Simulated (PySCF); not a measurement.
# SbF3: NMR shieldings, spin-spin couplings, relativistic core levels, part 2 of 2

PySCF 2.14.0. Atoms count from 0. Earlier steps stand in the parts before.

## 9. NMR shieldings: PBE0/pcJ-1 Sb:dyall-v2z, spin-free

Job settings and geometry (Å):

```
{"job": {"kind": "hnmr", "xc": "PBE0", "basis": {"default": "pcJ-1", "Sb": "dyall-v2z"}, "rel": "sf", "two": true}, "charge": 0, "multiplicity": 1}
Sb     0.022093    -0.024989     0.745407
F      1.655557    -0.002035    -0.259341
F     -0.812425     1.382230    -0.254781
F     -0.781935    -1.445656    -0.261754
```

With the program's defaults for keys left out, this is: PBE0/pcJ-1 Sb:dyall-v2z GIAO NMR shielding, X2C without spin-orbit coupling but with the spin-dependent field terms, Gaussian nuclei, gas phase.

Standard output:

```text
spin-free SCF
coarse grid: 23928 points
cycle   1  E = -6779.8989161076  dE = -4.356e-02  |g| = 1.034e+00  |ddm| = 1.977e+00
cycle   2  E = -6779.4125996743  dE =  4.863e-01  |g| = 2.048e+00  |ddm| = 1.925e+00
cycle   3  E = -6780.0829586722  dE = -6.704e-01  |g| = 5.725e-02  |ddm| = 1.209e+00
cycle   4  E = -6780.0831319762  dE = -1.733e-04  |g| = 3.670e-02  |ddm| = 4.785e-02
cycle   5  E = -6780.0831835210  dE = -5.154e-05  |g| = 3.699e-03  |ddm| = 1.519e-02
cycle   6  E = -6780.0831860215  dE = -2.501e-06  |g| = 8.631e-04  |ddm| = 3.069e-03
final grid: 48856 points
cycle   7  E = -6780.0838960522  dE = -3.621e-06  |g| = 3.775e-03  |ddm| = 1.866e-03
cycle   8  E = -6780.0838955872  dE =  4.650e-07  |g| = 2.145e-03  |ddm| = 1.725e-03
cycle   9  E = -6780.0838956083  dE = -2.105e-08  |g| = 2.099e-03  |ddm| = 2.166e-03
cycle  10  E = -6780.0838962666  dE = -6.583e-07  |g| = 1.198e-04  |ddm| = 1.086e-03
cycle  11  E = -6780.0838962675  dE = -9.350e-10  |g| = 1.509e-05  |ddm| = 5.771e-05
converged SCF energy = -6780.0838962675
two-component SCF
cycle   1  E = -6780.0838962681  dE = -6.780e+03  |FDS-SDF| = 1.509e-05
cycle   2  E = -6780.0838962681  dE = -5.002e-11  |FDS-SDF| = 2.159e-05
converged, E = -6780.0838962681

Field gradients (au) and densities at the nuclei (bohr^-3)
atom        Vxx        Vyy        Vzz        centre      nuclear mean
  0 Sb     1.9978     2.0082    -4.0060     206109.386     200237.605
  1 F     -0.6986    -0.8442     1.5428        449.672        449.653
  2 F     -0.7003    -0.8433     1.5436        449.672        449.653
  3 F     -0.6998    -0.8443     1.5441        449.672        449.653
without picture change
  0 Sb                          -4.3740                    442262.108

Core orbital energies (eV)
atom   shell        mean    spread
  0 Sb 1s       -30348.450   0.000
  0 Sb 2s        -4644.410   0.000
  0 Sb 3s         -923.108   0.000
  0 Sb 4s         -158.347   0.000
  0 Sb 2p1/2     -4170.808   0.000
  0 Sb 2p3/2     -4170.797   0.021
  0 Sb 3p1/2      -767.390   0.000
  0 Sb 3p3/2      -767.356   0.068
  0 Sb 4p1/2      -110.043   0.000
  0 Sb 4p3/2      -109.969   0.147
  0 Sb 3d3/2      -528.586   0.000
  0 Sb 3d5/2      -528.531   0.017
  0 Sb 4d3/2       -39.117   0.000
  0 Sb 4d5/2       -38.917   0.090

Shielding tensors (ppm)
atom      isotropic    diamagn.    paramagn.     s11        s22        s33       span
  0 Sb     3257.29     4830.98    -1573.69    3034.81    3035.06    3702.00     667.19
  1 F       218.83      472.80     -253.97      72.40     192.19     391.91     319.52
  2 F       219.00      472.82     -253.82      73.34     191.82     391.84     318.50
  3 F       218.81      472.80     -253.99      72.58     191.89     391.95     319.37
```

Run time: 1.8 min. Hardware: 1 thread of Arm Neoverse N1, shared host; peak memory 1 GiB.

## 10. Spin-spin couplings: PBE0/pcJ-1 Sb:dyall-v2z, spin-free

Job settings and geometry (Å):

```
{"job": {"kind": "hj", "xc": "PBE0", "basis": {"default": "pcJ-1", "Sb": "dyall-v2z"}, "rel": "sf", "atoms": [0]}, "charge": 0, "multiplicity": 1}
Sb     0.022093    -0.024989     0.745407
F      1.655557    -0.002035    -0.259341
F     -0.812425     1.382230    -0.254781
F     -0.781935    -1.445656    -0.261754
```

Level: PBE0/pcJ-1 Sb:dyall-v2z indirect spin-spin coupling, X2C without spin-orbit coupling, Gaussian nuclei, gas phase.

Standard output:

```text
spin-free SCF
coarse grid: 23928 points
cycle   1  E = -6779.8989161076  dE = -4.356e-02  |g| = 1.034e+00  |ddm| = 1.977e+00
cycle   2  E = -6779.4125996743  dE =  4.863e-01  |g| = 2.048e+00  |ddm| = 1.925e+00
cycle   3  E = -6780.0829586722  dE = -6.704e-01  |g| = 5.725e-02  |ddm| = 1.209e+00
cycle   4  E = -6780.0831319762  dE = -1.733e-04  |g| = 3.670e-02  |ddm| = 4.785e-02
cycle   5  E = -6780.0831835210  dE = -5.154e-05  |g| = 3.699e-03  |ddm| = 1.519e-02
cycle   6  E = -6780.0831860215  dE = -2.501e-06  |g| = 8.631e-04  |ddm| = 3.069e-03
final grid: 48856 points
cycle   7  E = -6780.0838960522  dE = -3.621e-06  |g| = 3.775e-03  |ddm| = 1.866e-03
cycle   8  E = -6780.0838955872  dE =  4.650e-07  |g| = 2.145e-03  |ddm| = 1.725e-03
cycle   9  E = -6780.0838956083  dE = -2.105e-08  |g| = 2.099e-03  |ddm| = 2.166e-03
cycle  10  E = -6780.0838962666  dE = -6.583e-07  |g| = 1.198e-04  |ddm| = 1.086e-03
cycle  11  E = -6780.0838962675  dE = -9.350e-10  |g| = 1.509e-05  |ddm| = 5.771e-05
converged SCF energy = -6780.0838962675
two-component SCF
cycle   1  E = -6780.0838962681  dE = -6.780e+03  |FDS-SDF| = 1.509e-05
cycle   2  E = -6780.0838962681  dE = -5.002e-11  |FDS-SDF| = 2.159e-05
converged, E = -6780.0838962681

Indirect spin-spin couplings
  i        j     bonds      J/Hz   K/1e19 T2/J   anisotropy/Hz
  0 121Sb   1  19F    1    -2296.70     -843.32       583.4
  0 121Sb   2  19F    1    -2298.07     -843.83       589.8
  0 121Sb   3  19F    1    -2294.75     -842.60       583.9
```

It took 98 s on 1 thread of Arm Neoverse N1, shared host; peak memory 0.73 GiB.

## 11. Shieldings side by side

```tsv
run	Sb0	F2	F3	F1	time
step 3, PBE0/pcJ-1 Sb:dyall-v2z, spin–orbit	2891.3	230.8	230.6	230.6	2.2 min
step 6, PBE0/pcJ-1 Sb:dyall-v2z, non-relativistic	2407.7	232.4	232.2	232.3	37 s
step 8, PBE0/pcJ-1 Sb:dyall-v2z, spin-free	2329.6	214.6	214.4	214.5	40 s
step 9, PBE0/pcJ-1 Sb:dyall-v2z, spin-free with spin-dependent field terms	3257.3	219.0	218.8	218.8	1.8 min
```

## 12. What came out

What follows sums up all 2 parts.

| quantity | value |
| --- | --- |
| point group | C3v |
| rotational constants (main isotopes) | 4.40, 4.38, 3.32 GHz |
| energy from spin-orbit coupling (step 3, PBE0/pcJ-1 Sb:dyall-v2z, spin–orbit) | -0.9539 Eh |
| shieldings (step 3, PBE0/pcJ-1 Sb:dyall-v2z, spin–orbit) | Sb0 2891.3, F1 230.6, F2 230.8, F3 230.6 ppm |
| energy from spin-orbit coupling (step 4, PBE0/pcJ-1 Sb:dyall-v2z, spin–orbit) | -0.9539 Eh |
| largest reduced coupling (step 4, PBE0/pcJ-1 Sb:dyall-v2z, spin–orbit) | Sb0–F2: J = -2226.1 Hz, K = -817·10¹⁹ T²/J |
| Sb0 3d5/2 binding energy (step 5, PBE0/pcJ-1 Sb:dyall-v2z, spin–orbit) | 537.0 eV, 3d3/2 546.6 eV |
| Sb0 4d5/2 binding energy (step 5, PBE0/pcJ-1 Sb:dyall-v2z, spin–orbit) | 43.2 eV, 4d3/2 44.4 eV |
| energy from spin-orbit coupling (step 5, PBE0/pcJ-1 Sb:dyall-v2z, spin–orbit) | -0.9539 Eh |
| shieldings (step 6, PBE0/pcJ-1 Sb:dyall-v2z, non-relativistic) | Sb0 2407.7, F1 232.3, F2 232.4, F3 232.2 ppm |
| largest reduced coupling (step 7, PBE0/pcJ-1 Sb:dyall-v2z, non-relativistic) | Sb0–F2: J = -2133.4 Hz, K = -783·10¹⁹ T²/J |
| shieldings (step 8, PBE0/pcJ-1 Sb:dyall-v2z, spin-free) | Sb0 2329.6, F1 214.5, F2 214.6, F3 214.4 ppm |
| shieldings (step 9, PBE0/pcJ-1 Sb:dyall-v2z, spin-free with spin-dependent field terms) | Sb0 3257.3, F1 218.8, F2 219.0, F3 218.8 ppm |
| largest reduced coupling (step 10, PBE0/pcJ-1 Sb:dyall-v2z, spin-free) | Sb0–F2: J = -2298.1 Hz, K = -844·10¹⁹ T²/J |

What this shows: The start was shaken at random, so part of the energy gained undoes that. The optimisation took 4 steps and gained 0.456 eV; among the close pairs (by a distance rule), Sb0–F2 changed most, from 2.071 to 1.918 Å. No frequency check was run at this level, so the end point may be a saddle. In step 3, Sb0 has the widest tensor, 1131 ppm. Couplings to heavy atoms from non-relativistic runs lack large relativistic terms. Sb0 moves most between the runs, by 928 ppm; the labels say what changes from run to run.
